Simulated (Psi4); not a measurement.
**CH4Sb (SMILES [CH3][SbH]): UTPSS/def2-SVPD (core potential)**

Aim: the vertical electron affinity of CH4Sb at UTPSS/def2-SVPD (core potential), from 2 runs. 

The results are computed with Psi4 1.11.

## 1. Starting point

The species is CH4Sb (6 atoms), typed as a doublet with charge 0. As SMILES, `[CH3][SbH]`. The shape is that of a PBE0-D4/def2-TZVP optimisation.

Bond lengths: C1–Sb2 2.162 Å, C1–H3 1.090 Å, C1–H4 1.089 Å, C1–H5 1.090 Å, Sb2–H6 1.716 Å. Angles: C1–Sb2–H6 92.8°, Sb2–C1–H3 109.9°, Sb2–C1–H4 109.1°, Sb2–C1–H5 109.9°, H3–C1–H4 109.4°, H3–C1–H5 109.1°, H4–C1–H5 109.5°.

## 2. The energy at UTPSS/def2-SVPD (core potential)

Input file ch4sb.xyz:

```xyz
6
CH4Sb
C     -0.222200    -0.364200    -0.463900
Sb     0.247900     0.031100     1.609100
H     -0.906500     0.396400    -0.840600
H     -0.691100    -1.344500    -0.542000
H      0.690200    -0.349600    -1.060500
H      0.924000     1.566800     1.251600
```

Input file run_ase.py:

```python
import numpy as np
from ase.calculators.psi4 import Psi4
from ase.io import read

mol = read('ch4sb.xyz')
calc = Psi4(atoms=mol, method='tpss', basis='def2-SVPD', memory='1600MB', num_threads=1, charge=0, multiplicity=2, label='calc', reference='uks')
calc.psi4.set_options({'puream': True, 'e_convergence': 1e-09, 'd_convergence': 1e-08, 'scf_type': 'pk', 'dft_radial_points': 99, 'dft_spherical_points': 590, 'maxiter': 200})
mol.calc = calc

print(f'energy: {mol.get_potential_energy():.6f} eV')
```

On the command line:

```
$ python run_ase.py
```

calc.dat, shortened:

```text
[...]
    !!!  WARNING: ECP capability is in beta. Please check occupations closely.  !!!
[...]
  Running in c1 symmetry.
[...]
  Nuclear repulsion =   65.498277813028523
[...]
  Multiplicity = 2
[...]
  Nalpha       = 17
  Nbeta        = 16
[...]
   @UKS iter   1:  -280.14734101554325   -1.13299e+00   1.08019e-02 DIIS/ADIIS
[...]
   @UKS iter  13:  -280.61696828317531   -1.13687e-12   7.28004e-09 DIIS
[...]
   @S^2 Observed:                7.535985697E-01
[...]
  @UKS Final Energy:  -280.61696828317531
   => Energetics <=
    Nuclear Repulsion Energy =             65.4982778130285226
    One-Electron Energy =                -603.6437476423111548
    Two-Electron Energy =                 283.7060767680939648
    DFT Exchange-Correlation Energy =     -26.1775752219866362
    Empirical Dispersion Energy =           0.0000000000000000
    VV10 Nonlocal Energy =                  0.0000000000000000
    Total Energy =                       -280.6169682831753107
[...]
 Multipole Moments:
 ------------------------------------------------------------------------------------
     Multipole            Electronic (a.u.)      Nuclear  (a.u.)        Total (a.u.)
 ------------------------------------------------------------------------------------
 L = 1.  Multiply by 2.5417464519 to convert [e a0] to [Debye]
 Dipole X            :          4.0602076           -4.1561181           -0.0959105
 Dipole Y            :          1.9844287           -2.1147617           -0.1303331
 Dipole Z            :         22.8388470          -23.0894279           -0.2505809
 Magnitude           :                                                    0.2982890
[...]
```

Standard output:

```text
energy: -7635.976649 eV
```

It took 83 s on 1 thread of Intel Xeon Platinum 8259CL at 2.50GHz (Skylake/Cascade Lake), shared host; peak memory 0.98 GiB.

## 3. The singlet anion: energy and forces at TPSS/def2-SVPD (core potential)

Input file job.json:

```json
{
 "schema_name": "qcschema_input",
 "schema_version": 1,
 "molecule": {
  "schema_name": "qcschema_molecule",
  "schema_version": 2,
  "symbols": ["C", "Sb", "H", "H", "H", "H"],
  "geometry": [-0.41989714, -0.68823825, -0.87664395, 0.46846311, 0.05877048, 3.04075831, -1.71303673, 0.74908744, -1.58850378, -1.30598972, -2.54073677, -1.02423156, 1.30428897, -0.66064825, -2.00405456, 1.74610694, 2.96082289, 2.36518122],
  "molecular_charge": -1,
  "molecular_multiplicity": 1,
  "fix_symmetry": "c1"
 },
 "driver": "gradient",
 "model": {
  "method": "tpss",
  "basis": "def2-SVPD"
 },
 "keywords": {
  "puream": true,
  "e_convergence": 1e-09,
  "d_convergence": 1e-08,
  "scf_type": "pk",
  "dft_radial_points": 99,
  "dft_spherical_points": 590
 }
}
```

On the command line:

```
$ psi4 --qcschema job.json -n 1 --memory 1600MB
```

stdout, shortened:

```text
[...]
    !!!  WARNING: ECP capability is in beta. Please check occupations closely.  !!!
[...]
  Running in c1 symmetry.
[...]
  Nuclear repulsion =   65.498277823745198
[...]
  Multiplicity = 1
[...]
  Nalpha       = 17
  Nbeta        = 17
[...]
   @RKS iter   1:  -279.96731840984967   -8.64010e-01   1.20314e-02 DIIS/ADIIS
[...]
   @RKS iter  11:  -280.64251485521345   -1.09537e-10   1.53228e-08 DIIS
[...]
  @RKS Final Energy:  -280.64251485521447
[...]
    Number of basis functions: 84
[...]
  -Total Gradient:
     Atom            X                  Y                   Z
    ------   -----------------  -----------------  -----------------
       1       -0.000695229257    -0.003988675739     0.008114776400
       2       -0.001196202152     0.005234326836    -0.026613499460
       3        0.007002082216    -0.004137348646     0.006163533357
       4        0.004282710503     0.008640119750     0.001881642275
       5       -0.006089508813     0.001989871751     0.007952642812
       6       -0.003303890502    -0.007739176567     0.002503789222
[...]
```

The result, in JSON:

```text
{
 "driver": "gradient",
 "model": {
  "method": "tpss",
  "basis": "def2-SVPD"
 },
 "success": true,
 "return_result": [-0.0006952292565353402, -0.003988675739264355, 0.008114776400158064, -0.0011962021521408767, 0.005234326836098202, -0.026613499459511525, 0.007002082215851524, -0.004137348646141931, 0.006163533356949191, 0.004282710503462767, 0.008640119749956376, 0.0018816422746133904, -0.006089508812761157, 0.0019898717510473413, 0.007952642811920874, -0.003303890502087334, -0.0077391765666512125, 0.0025037892224652816],
 "properties": {
  "calcinfo_nbasis": 84,
  "calcinfo_nmo": 84,
  "calcinfo_nalpha": 17,
  "calcinfo_nbeta": 17,
  "calcinfo_natom": 6,
  "nuclear_repulsion_energy": 65.4982778237452,
  "return_energy": -280.6425148552145,
  "return_gradient": [-0.0006952292565353402, -0.003988675739264355, 0.008114776400158064, -0.0011962021521408767, 0.005234326836098202, -0.026613499459511525, 0.007002082215851524, -0.004137348646141931, 0.006163533356949191, 0.004282710503462767, 0.008640119749956376, 0.0018816422746133904, -0.006089508812761157, 0.0019898717510473413, 0.007952642811920874, -0.003303890502087334, -0.0077391765666512125, 0.0025037892224652816],
  "scf_one_electron_energy": -611.3773657932641,
  "scf_two_electron_energy": 291.62521967515437,
  "scf_xc_energy": -26.388646560849953,
  "scf_dipole_moment": [-0.14501870146926166, -0.2482880380260588, -0.2017577100421022],
  "scf_total_energy": -280.6425148552145,
  "scf_total_gradient": [-0.0006952292565353402, -0.003988675739264355, 0.008114776400158064, -0.0011962021521408767, 0.005234326836098202, -0.026613499459511525, 0.007002082215851524, -0.004137348646141931, 0.006163533356949191, 0.004282710503462767, 0.008640119749956376, 0.0018816422746133904, -0.006089508812761157, 0.0019898717510473413, 0.007952642811920874, -0.003303890502087334, -0.0077391765666512125, 0.0025037892224652816],
  "scf_iterations": 12
 }
}
```

Run time: 65 s. Hardware: 1 thread of Intel Xeon Platinum 8259CL at 2.50GHz (Skylake/Cascade Lake), shared host; peak memory 0.97 GiB.

## 4. What came out

At UTPSS/def2-SVPD (core potential):

| quantity | value |
| --- | --- |
| doublet CH4Sb: total energy | -280.61697 Eh |
| doublet CH4Sb: dipole moment | 0.76 D |
| doublet CH4Sb: HOMO energy (highest over α and β) | -4.92 eV |
| doublet CH4Sb: LUMO energy (lowest over α and β) | -3.48 eV |
| doublet CH4Sb: ⟨S²⟩ | 0.754 |
| singlet anion: total energy | -280.64251 Eh |
| singlet anion: HOMO energy | 2.11 eV |
| singlet anion: LUMO energy | 4.12 eV |
| singlet anion: HOMO–LUMO gap | 2.01 eV |
| singlet anion: largest force on an atom | 1.396 eV/Å |
| vertical electron affinity (to the singlet anion) | 0.695 eV |

**Reading.** At fixed nuclei the extra electron is bound by 0.70 eV (16.0 kcal/mol). The HOMO of this anion lies above zero, so its frontier levels hang on the basis. The HOMO (singlet anion) lies at positive energy, 2.11 eV, as semi-local functionals often give for anions: either the electron is unbound or self-interaction and a compact basis push the level up; values depend on the basis.
